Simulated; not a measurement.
# CsLuS2: the cost of one run

Program: an electronic-structure code. Level of theory: DFT PBEsol, frozen-core PAW, scalar-relativistic unless said. These are calculated values, not measurements.

## (1) The starting structure

It takes space group R-3m (No. 166, trigonal). The conventional cell has a = 3.988 Å, b = 3.988 Å, c = 24.135 Å, α = 90.00°, β = 90.00°, γ = 120.00°. Around Cs (site symmetry -3m) lie 6 S at 3.47 Å. Around Lu (site symmetry -3m) lie 6 S at 2.71 Å. S (site symmetry 3m) has 3 Lu at 2.71 Å and 3 Cs at 3.47 Å in its first shell of neighbours.

As a file:

```xyz
4
Lattice="1.9940 1.1512 8.0451 -1.9940 1.1512 8.0451 0.0000 -2.3025 8.0451" Properties=species:S:1:pos:R:3 pbc="T T T"
Cs    0.0000    0.0000    0.0000
Lu    0.0000    0.0000   12.0677
S     0.0000    0.0000   18.6828
S     0.0000    0.0000    5.4526
```

Cartesian axes are those of the input's lattice vectors. The structure goes back to a database entry.

## (2) Cell and atoms relaxed, PAW

input.yaml reads:

```yaml
crystal:
  lattice:
    - [1.99401521579, 1.15124522161, 8.0451293229]
    - [-1.99401521579, 1.15124522161, 8.0451293229]
    - [0.0, -2.30249044321, 8.0451293229]
  atoms:
    - { symbol: Cs, position: [0.0, 0.0, 0.0] }
    - { symbol: Lu, position: [0.5, 0.5, 0.5] }
    - { symbol: S, position: [0.77408323, 0.77408323, 0.77408323] }
    - { symbol: S, position: [0.22591677, 0.22591677, 0.22591677] }
kpoints:
  mp_grid: { grid: [10, 10, 10] }
scf:
  occupations: { method: fermi_dirac, width: 0.1 }
hamiltonian:
  xc: pbesol
  pseudopotentials: { kind: paw }
relax:
  f_tol: 0.002
  max_steps: 80
  cell: {}
output:
  forces: true
  stress: true
```

Launch:

```console
$ dft run input.yaml --threads 1 --pin off --max-ram 3072MiB --backend cpu --events-out ev --progress --plain --runs-dir out
```

**Question.** How long does this run take on 1 thread of Intel Xeon Platinum 8375C at 2.90GHz (Ice Lake), shared host, and how much memory does it need?

About 71 s, with a peak of 0.66 GiB.
